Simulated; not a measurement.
# YAu (110): surface energy and levels, part 3 of 3

Aim: for YAu, relax the bulk, then compute energy, relaxation and work function or band edges of the (110) face.

DFT PBEsol, scalar-relativistic, plane waves, PAW.

### Step 8. All atoms of the slab relaxed

input.yaml

```yaml
crystal:
  lattice:
    - [3.5496977691, 0.0, 0.0]
    - [0.0, 5.0200307274, 0.0]
    - [0.0, 0.0, 22.5300460911]
  atoms:
    - { symbol: "Y", position: [0.0, 0.5, 0.3328887997] }
    - { symbol: Au, position: [0.5, 0.0, 0.3328887997] }
    - { symbol: "Y", position: [0.0, 0.0, 0.4442962666] }
    - { symbol: Au, position: [0.5, 0.5, 0.4442962666] }
    - { symbol: "Y", position: [0.0, 0.5, 0.5557037334] }
    - { symbol: Au, position: [0.5, 0.0, 0.5557037334] }
    - { symbol: "Y", position: [0.0, 0.0, 0.6671112003] }
    - { symbol: Au, position: [0.5, 0.5, 0.6671112003] }
basis:
  ecutwfc: 420
kpoints:
  mp_grid: { grid: [10, 7, 1] }
hamiltonian:
  xc: pbesol
scf:
  occupations: { method: gaussian, width: 0.1 }
output:
  forces: true
  eigenvalues: true
  write_density: true
  write_potential: true
  elf: true
  volumetric_format: npy
relax:
  adjacent_minimum: "off"
  f_tol: 0.02
  max_steps: 60
efield:
  axis: 3
  dipole_correction: true
  ramp_width: 0.04
```

Launch:

```bash
dft run input.yaml --threads 2 --pin off --max-ram 5632MiB --backend cpu --events-out ev --progress --plain --runs-dir out
```

Output:

```text
Warning: RAYON_NUM_THREADS=2 ignored (pool sized by the plan → 2); use --threads N
Engine: dft, aarch64-unknown-linux-gnu
Pseudopotentials: kind: paw
Pseudopotential: Y, paw, valence charge 11, recommended cutoff 420 eV (normal), Y.paw
Pseudopotential: Au, paw, valence charge 19, recommended cutoff 420 eV (normal), Au.paw
Functional definition: PBEsol
  exchange = pbesol_x
  correlation = pbesol_c
Crystal: 8 atoms, lattice volume = 401.476 Å³
Basis set: ecut = 420 eV, 7873 PW (Γ), exchange–correlation on 48×72×320 points (8 copies of the dense FFT grid, shifted against one another)
Bands: 72, of which v1, the nominal top of the filled ones, is band 60 counted from 1 (59 counted from 0)
Symmetry: 4 space group operations
k-points: 24 of 70
Non-local potential: Y, projectors of the file, l = 0: 3, l = 1: 2, l = 2: 2, l = 3: 1
Non-local potential: Au, projectors of the file, l = 0: 3, l = 1: 2, l = 2: 2, l = 3: 1
PAW form: soft (Blöchl's): semilocal exchange-correlation on the pseudo side does not see the compensation charge
PAW frozen core: Y, regenerated for the run's functional, and the local potential with it (the file was generated under x = pbe(κ = 0.804, μ = 0.2195149727645171), c = pbe(β = 0.06672455060314922))
PAW frozen core: Au, regenerated for the run's functional, and the local potential with it (the file was generated under x = pbe(κ = 0.804, μ = 0.2195149727645171), c = pbe(β = 0.06672455060314922))
PAW one-centre angular grid: Y, 590 points (default); XC on 64 Gauss nodes
PAW one-centre angular grid: Au, 590 points (default); XC on 64 Gauss nodes
Initial density: superposition of atomic densities (neutral atoms: chi_scale 0, normalization atom), corrected by the library's trained network
Initial wavefunctions: pseudopotential atomic-orbital guess
Functional: x = pbesol(κ = 0.804, μ = 0.12345679012345678), c = pbesol(β = 0.046)
SCF iter   1: F=—  HF=-67213.031734 eV  |F-HF|=—  |Δ(HF+E_count)|=         —  Δρ=2.79e-3  dr2=3.17e-2  ethr=1.77e-3  p=0.000 e·Å  D=3.42e-14 V/Å  ΔV_dip=-0.00 eV  dr2_dipole=2.94e-6  V_vac-E_F(+/−)=3.66/3.66 eV  ⟨swp⟩=7.4  Hψ=6636  notcnv=0
efield: sawtooth ramp at fractional position 0.9800 (placed from the atoms, in the widest stretch of the axis that holds none; the zero of the levels goes with the place), width 0.0400; the density the first Hamiltonian is built on has a dipole p = 0.000 e·Å; the dipole correction subtracts the counter field D = 3.42e-14 V/Å, which shifts the + side's vacuum level by -0.00 eV against the − side's; the planar-averaged density in the ramp window peaks in size at 1.9e-5 e/Å³
preconditioner: auto → LDOS  [metal: Δε(μ)=0.076 eV  Ē_g=5.476 eV  σ=0.100 eV  W_gap=0.36  n_scr=70 (ndim 8)  ℏωp=13.9 eV  f_vac=0.494  D(μ)=5.41/eV (n_scr^D=24)  β→1.0]
SCF iter   2: F=—  HF=-67213.039902 eV  |F-HF|=—  |Δ(HF+E_count)|=   8.17e-3  Δρ=2.45e-3  dr2=3.11e-2  ethr=2.64e-5  p=-0.000 e·Å  D=-6.26e-6 V/Å  ΔV_dip=0.00 eV  dr2_dipole=4.09e-6  V_vac-E_F(+/−)=3.66/3.66 eV  ⟨swp⟩=2.3  Hψ=3684  notcnv=0  defer=12
SCF iter   3: F=—  HF=-67213.034816 eV  |F-HF|=—  |Δ(HF+E_count)|=   5.09e-3  Δρ=1.05e-3  dr2=6.09e-3  ethr=2.59e-5  p=-0.000 e·Å  D=-1.92e-7 V/Å  ΔV_dip=0.00 eV  dr2_dipole=4.01e-7  V_vac-E_F(+/−)=3.64/3.64 eV  ⟨swp⟩=2.0  Hψ=2839  notcnv=0  defer=12
SCF iter   4: F=—  HF=-67213.033790 eV  |F-HF|=—  |Δ(HF+E_count)|=   1.03e-3  Δρ=2.11e-4  dr2=3.38e-4  ethr=5.07e-6  p=0.000 e·Å  D=3.24e-6 V/Å  ΔV_dip=-0.00 eV  dr2_dipole=3.68e-9  V_vac-E_F(+/−)=3.63/3.63 eV  ⟨swp⟩=2.0  Hψ=2239  notcnv=0  defer=12
SCF iter   5: F=—  HF=-67213.033737 eV  |F-HF|=—  |Δ(HF+E_count)|=   5.30e-5  Δρ=1.07e-4  dr2=6.22e-5  ethr=2.82e-7  p=0.000 e·Å  D=2.55e-6 V/Å  ΔV_dip=-0.00 eV  dr2_dipole=5.32e-9  V_vac-E_F(+/−)=3.62/3.62 eV  ⟨swp⟩=2.3  Hψ=2997  notcnv=0  defer=12
iter 6 did not close the SCF: its close was put off until two iterations running show no level that it waits for move by more than its bar (scf_convergence_deferred on its scf_iter line)
SCF iter   6: F=-67213.033726 eV  HF=-67213.033727 eV  |F-HF|=6.84e-7  |Δ(HF+E_count)|=   1.00e-5  Δρ=1.93e-5  dr2=4.91e-6  ethr=8.33e-9  p=0.000 e·Å  D=1.46e-6 V/Å  ΔV_dip=-0.00 eV  dr2_dipole=7.91e-10  V_vac-E_F(+/−)=3.62/3.62 eV  ⟨swp⟩=17.4  Hψ=16379  notcnv=0
iter 7 did not close the SCF: its close was put off until two iterations running show no level that it waits for move by more than its bar (scf_convergence_deferred on its scf_iter line)
SCF iter   7: F=-67213.033727 eV  HF=-67213.033727 eV  |F-HF|=3.89e-7  |Δ(HF+E_count)|=   6.21e-7  Δρ=1.05e-5  dr2=1.09e-6  ethr=4.09e-9  p=0.000 e·Å  D=3.63e-7 V/Å  ΔV_dip=-0.00 eV  dr2_dipole=6.95e-11  V_vac-E_F(+/−)=3.62/3.62 eV  ⟨swp⟩=10.1  Hψ=13385  notcnv=0
SCF iter   8: F=-67213.033727 eV  HF=-67213.033728 eV  |F-HF|=5.46e-8  |Δ(HF+E_count)|=   4.00e-8  Δρ=4.27e-6  dr2=1.29e-7  ethr=9.10e-10  p=0.000 e·Å  D=8.03e-8 V/Å  ΔV_dip=-0.00 eV  dr2_dipole=1.07e-11  V_vac-E_F(+/−)=3.62/3.62 eV  ⟨swp⟩=9.2  Hψ=13062  notcnv=0
SCF 1 converged in 8 iterations: F = -67213.033727 eV  dr2 = 1.29e-7
relax step   1: F+E_penalty+E_count = -67213.03372746 eV  Δ(F+E_penalty+E_count) = +0.000e0 eV  max|allowed force component| = 6.268e-1 eV/Å  Δτ_max = 0.0000 Å  (8 SCF iters, dr2 threshold 1.00e-5 eV, accepted)
[... 12 lines left out ...]
relax step   2: F+E_penalty+E_count = -67213.17910834 eV  Δ(F+E_penalty+E_count) = -1.454e-1 eV  max|allowed force component| = 2.441e-1 eV/Å  Δτ_max = 0.1965 Å  (6 SCF iters, dr2 threshold 2.46e-5 eV, accepted)
[... 10 lines left out ...]
relax step   3: F+E_penalty+E_count = -67213.20837766 eV  Δ(F+E_penalty+E_count) = -2.927e-2 eV  max|allowed force component| = 2.096e-1 eV/Å  Δτ_max = 0.0919 Å  (7 SCF iters, dr2 threshold 3.72e-6 eV, accepted)
[... 11 lines left out ...]
relax step   4: F+E_penalty+E_count = -67213.22577221 eV  Δ(F+E_penalty+E_count) = -1.739e-2 eV  max|allowed force component| = 7.208e-2 eV/Å  Δτ_max = 0.0491 Å  (7 SCF iters, dr2 threshold 6.66e-6 eV, accepted)
[... 9 lines left out ...]
relax step   5: F+E_penalty+E_count = -67213.22799003 eV  Δ(F+E_penalty+E_count) = -2.218e-3 eV  max|allowed force component| = 4.462e-3 eV/Å  Δτ_max = 0.0260 Å  (6 SCF iters, dr2 threshold 6.14e-7 eV, accepted)
[... 7 lines left out ...]
relax step   6: F+E_penalty+E_count = -67213.22799017 eV  Δ(F+E_penalty+E_count) = -1.485e-7 eV  max|allowed force component| = 4.451e-3 eV/Å  Δτ_max = 0.0000 Å  (3 SCF iters, accepted)
WARN: The output density's exchange-correlation potential varies sharply where the density is thin. Do not read a vacuum level from v_tot or v_xc, or from such a field of the output density. On a cell that repeats whose density bears no net charge and no dipole along the vacuum's axis use v_es (v_loc + v_h of the components); under efield.dipole_correction with no amplitude use v_es + v_field, which holds any external_charges[].barrier, or the levels of the report's work_function block, which leave it out; under a non-zero efield.amplitude the vacuum is tilted and has no level; on a cell that repeats and bears such a dipole with no correction it is tilted too, and efield.dipole_correction with no amplitude gives each side of its ramp a level where efield: is served; in a cell that repeats whose density bears a net charge (total_charge, or a fill off its count) it is curved and has none; of a slab under crystal.periodic whose density bears no net charge use v_es, which has a level on each side, short of where the two are joined; of another it falls or rises all the way out and has none; of a slab beside external_charges read slab_vacuum_level instead, which it has where they leave it neutral. The grid or the basis barely resolves most such structure, and the values can differ between equally converged runs; as a rule a tighter scf.convergence.dr2_threshold does not remove it. Where the density itself ripples (under the LDA too) a higher basis.ecutwfc lessens it. The files hold the spikes' plane waves up to the density's cutoff. Files: v_tot_of_output_density and the like, and their columns of v_z.tsv (output.write_potential); v_xc_of_output_density and the like, and their columns of v_comp_z.tsv (output.write_potential_components). Measured: with its Gaussian average of σ = 0.25 Å subtracted twice, the exchange-correlation potential is over 0.1 eV at 2961 of the grid points where the equally averaged density (valence and model cores) is under 1e-3 e/Å³, and 1.10 eV at the most among them, at an averaged density of 2.1e-7 e/Å³. The input density's (outcome.potential() and, of a run that writes arrays, v_tot and v_xc) is over 0.1 eV, so measured, at 24 points of its own thin density, 0.155 eV at the most. See output.write_potential in the manual, Limitations
SCF converged after 3 iterations
Free energy (F): -67213.227990 eV
Harris-Foulkes:  -67213.227990 eV  (|F-HF|=1.85e-8)
Internal energy: -67213.195267 eV  (E = F + TS)
E sigma→0 (E₀):  -67213.211629 eV
Entropy (-TS):   -0.032723 eV (-4.090 meV/atom)
Fermi energy:    4.960777 eV
Dipole field:    D = 0.000000 V/Å  (p = 0.000000 e·Å, saw-weighted, corrected)
Work function:   Φ+ = 3.3626 eV   Φ− = 3.3626 eV
Levels:          The Fermi level and band energies are counted from a zero that moves with the ramp; work functions are not
--- Per-component energies (eV) ---
  E_band       = -2763.571752
  E_kinetic    = 3637.809931
  E_local      = -101755.781525  (includes V_loc(G=0)·N_el)
  E_nonlocal   = 502.859222
  E_hartree    = 49207.736494
  E_xc         = -1596.888207
  E_vxc        = -1895.839036  (∫ρ·V_xc dr)
  E_paw        = -49351.216266  (= ΣΔE_a)
  E_vpaw       = -1668.047254  (= ΣTr[D̂ρ^β])
  E_aug_tail   = 0.005455  (compensation charges beyond the density's cutoff)
  E_efield     = 0.000000  (sawtooth field / dipole correction)
  E_vefield    = 0.000000  (∫n·V_field dr)
  E_ewald      = 32140.446621
  E_core_change = 1.833007  (= ΣΔE_core)
  E_smearing   = -0.032723  (= −TS)
  E_closure    = 0.000000  (closes the sum)
  Σ components = -67213.227990   (vs F -67213.227990, Δ=0.00e0)
--- Forces (eV/Å), atoms counted from 1 ---
  atom   1  Y     -0.00000000    -0.00000000    -0.00439582
  atom   2  Au     0.00000000     0.00000000    -0.00445059
  atom   3  Y     -0.00000000    -0.00000000    -0.00434917
  atom   4  Au    -0.00000000     0.00000000     0.00187279
  atom   5  Y     -0.00000000    -0.00000000     0.00434911
  atom   6  Au    -0.00000000     0.00000000    -0.00187286
  atom   7  Y      0.00000000     0.00000000     0.00439513
  atom   8  Au     0.00000000     0.00000000     0.00445145
  max |Σ_I F_I| component: 4.67e-8 eV/Å
--- Band table (eV; the first three rows and the last of 24) ---
  k-point 0: bands = ["-101.2178", "-101.2178", "-101.1563", "-101.1563", "-52.5794", "-52.5779", "-52.5773", "-52.5762", "-52.5691", "-52.5689", "-52.5338", "-52.5337", "-52.5059", "-52.5059", "-52.4950", "-52.4950", "-38.2989", "-38.2988", "-37.8513", "-37.8177", "-18.4227", "-18.4223", "-18.2853", "-18.2807", "-18.1095", "-18.1094", "-18.0014", "-17.9848", "-17.8283", "-17.7923", "-17.7344", "-17.6943", "-2.3579", "-1.5922", "-0.8143", "-0.7551", "-0.6613", "-0.6609", "-0.6326", "-0.4656", "-0.3255", "-0.3131", "-0.0202", "0.0740", "0.0887", "0.3605", "0.5198", "0.5549", "0.5979", "0.6319", "0.7233", "0.7250", "0.7360", "1.1256", "1.1727", "2.0260", "4.7638", "4.8259", "5.2149", "5.2303", "5.3598", "5.4193", "5.7754", "5.8506", "6.1251", "6.1482", "6.4491", "7.3146", "7.3189", "7.6221", "7.6495", "7.9123"]
[... 3 lines left out ...]
--- Relaxed structure (6 steps of the walk, 6 accepted, 0 SCFs on fresh bases) ---
  F+E_penalty+E_count = -67213.22799017 eV   max|allowed force component| = 4.451e-3 eV/Å
  atoms:
    - { symbol: Y, position: [3.3771019871151115e-35, 0.5, 0.33103681859582296] }
    - { symbol: Au, position: [0.49999999999999994, 4.755805603916244e-35, 0.34379345375985637] }
    - { symbol: Y, position: [-4.6809852352095455e-34, -3.0967764210631377e-34, 0.4467858652003413] }
    - { symbol: Au, position: [0.49999999999999994, 0.5, 0.43656440436303773] }
    - { symbol: Y, position: [4.9606111342015045e-34, 0.5, 0.5532141330082404] }
    - { symbol: Au, position: [0.49999999999999994, 8.022816917842361e-35, 0.5634356000442312] }
    - { symbol: Y, position: [1.829754787174528e-34, 1.990694522950938e-34, 0.6689631877384945] }
    - { symbol: Au, position: [0.49999999999999994, 0.5, 0.6562065372899752] }
```

Run time: 4.6 min. Hardware: 2 threads of Arm Neoverse V1, shared host; peak memory 0.94 GiB.

The steps of the relaxation:

```csv
step,energy from step 1 (eV/cell),largest force component (eV/Å)
1,0.0000,0.6268
2,-0.1454,0.2441
3,-0.1747,0.2096
4,-0.1920,0.0721
5,-0.1943,0.0045
6,-0.1943,0.0045
```

Step 1 is the start.

This gives work function 3.36 eV.

Plane-averaged electrostatic potential energy of an electron across the slab, counted from the Fermi level:

z (Å), V (eV) and a bar:
```
     1.69       3.36 ##############################
     1.97       3.36 ##############################
     2.53       3.36 ##############################
     2.82       3.36 ##############################
     3.38       3.36 ##############################
     3.66       3.35 ##############################
     3.94       3.34 ##############################
     4.51       3.30 ##############################
     4.79       3.25 ##############################
     5.07       3.16 ##############################
     5.63       2.72 #############################
     5.91       2.22 ############################
     6.48      -0.37 ########################
     6.76      -3.89 ##################
     7.04      -9.27 ##########
     7.60     -15.27 
     7.89     -13.44 ###
     8.45      -3.85 ##################
     8.73      -1.16 #######################
     9.01      -2.46 #####################
     9.58     -12.34 #####
     9.86     -15.12 
    10.42     -11.04 #######
    10.70      -5.43 ################
    10.98      -1.46 ######################
    11.55      -1.46 ######################
    11.83      -5.43 ################
    12.11     -11.04 #######
    12.67     -15.12 
    12.95     -12.34 #####
    13.52      -2.46 #####################
    13.80      -1.16 #######################
    14.08      -3.85 ##################
    14.64     -13.44 ###
    14.93     -15.27 
    15.49      -9.27 ##########
    15.77      -3.89 ##################
    16.05      -0.37 ########################
    16.62       2.22 ############################
    16.90       2.72 #############################
    17.46       3.16 ##############################
    17.74       3.25 ##############################
    18.02       3.30 ##############################
    18.59       3.34 ##############################
    18.87       3.35 ##############################
    19.15       3.36 ##############################
    19.71       3.36 ##############################
    20.00       3.36 ##############################
    20.56       3.36 ##############################
    20.84       3.36 ##############################
```

Density in a lattice plane of the grid's cell (edges 3.55 and 22.53 Å, at 0.000 of the third edge), which holds Au and Y.

Values in e/Å³, 12 rows by 6 columns:
```
 0.00  0.00  0.00  0.00  0.00  0.00
 0.00  0.00  0.00  0.00  0.00  0.00
 0.01  0.01  0.02  0.02  0.02  0.01
 3.29  2.60  0.22  0.09  0.22  2.60
 0.14  0.33  3.13  8.44  3.13  0.33
 0.25  0.19  0.19  0.22  0.19  0.19
 2.11  0.90  0.18  0.16  0.18  0.90
 0.12  0.37  4.78 12.54  4.78  0.37
 0.01  0.01  0.02  0.02  0.02  0.01
 0.00  0.00  0.00  0.00  0.00  0.00
 0.00  0.00  0.00  0.00  0.00  0.00
 0.00  0.00  0.00  0.00  0.00  0.00
```
Columns run along the first of these edges and rows up along the second, over one cell in 6 and 12 even steps from the bottom left corner. Atoms in the plane (fractional): Au at (0.50, 0.34), Y at (1.00, 0.45), Au at (0.50, 0.56), Y at (0.00, 0.67).

ELF in the same plane.

Ten even steps from ' ' (0.00) to '@' (0.85):
```
            
            
            
            
    ::==::  
@@%%..::..%%
@@@@..::..@@
::--==++==--
----**##**--
::..--==--..
==@@..  ..@@
==..--==--..
::--**%%**--
::----==----
....::::::..
            
            
            
            
            
```
Columns run along the first of these edges and rows up along the second, over one cell in 6 and 20 even steps from the bottom left corner. Atoms in the plane (fractional): Au at (0.50, 0.34), Y at (1.00, 0.45), Au at (0.50, 0.56), Y at (0.00, 0.67).

Both are smooth fields of the valence electrons: close to the nuclei they are not physical.

Maxima of ELF outside the ion cores: 0.52 between the atoms, 1.9 Å from Au.

### Step 9. What the (110) slab gives

γ = (E_slab − N E_bulk) / (2A); here N = 8 and A = 17.82 Å².

|  | as cut | relaxed |
| --- | --- | --- |
| surface energy, mean of both faces | 1.17 J/m² | 1.08 J/m² |
| work function | 3.62 eV | 3.36 eV |
| dipole along +c (e·Å/cell) | 0.000 | 0.000 |

How the layers moved (bottom to top):

```tsv
plane	atoms	spacing to the next, as cut (Å)	relaxed (Å)	change (%)	rumpling (Å)
1	YAu	2.510	2.349	-6.4	0.287
2	YAu	2.510	2.628	+4.7	0.230
3	YAu	2.510	2.349	-6.4	0.230
4	YAu				0.287
```

### Step 10. Outcome

What follows sums up all 3 parts.

| quantity | value |
| --- | --- |
| bulk: relaxed cell | a = 3.550 Å, b = 3.550 Å, c = 3.550 Å, α = 90.00°, β = 90.00°, γ = 90.00° |
| bulk: space group (0.01 Å) | Pm-3m (No. 221) |
| bulk: volume | 22.36 Å³/atom |
| bulk: formation energy (elements from runs with the same settings, not shown) | -0.87 eV/atom |
| surface energy, (110), cut with YAu on top | 1.08 J/m² |
| work function, (110), cut with YAu on top | 3.36 eV |

**Reading.** Relaxation lowered the bulk's volume by 0.8 %. The outermost spacing of (110) contracts by 6.4 %, and relaxation gains 0.086 J/m² a face. The top plane rumples by 0.29 Å. Inner planes relax by over 3 % too, so the slab is too thin to hold a bulk-like region. Spin-orbit coupling is left out for Au.
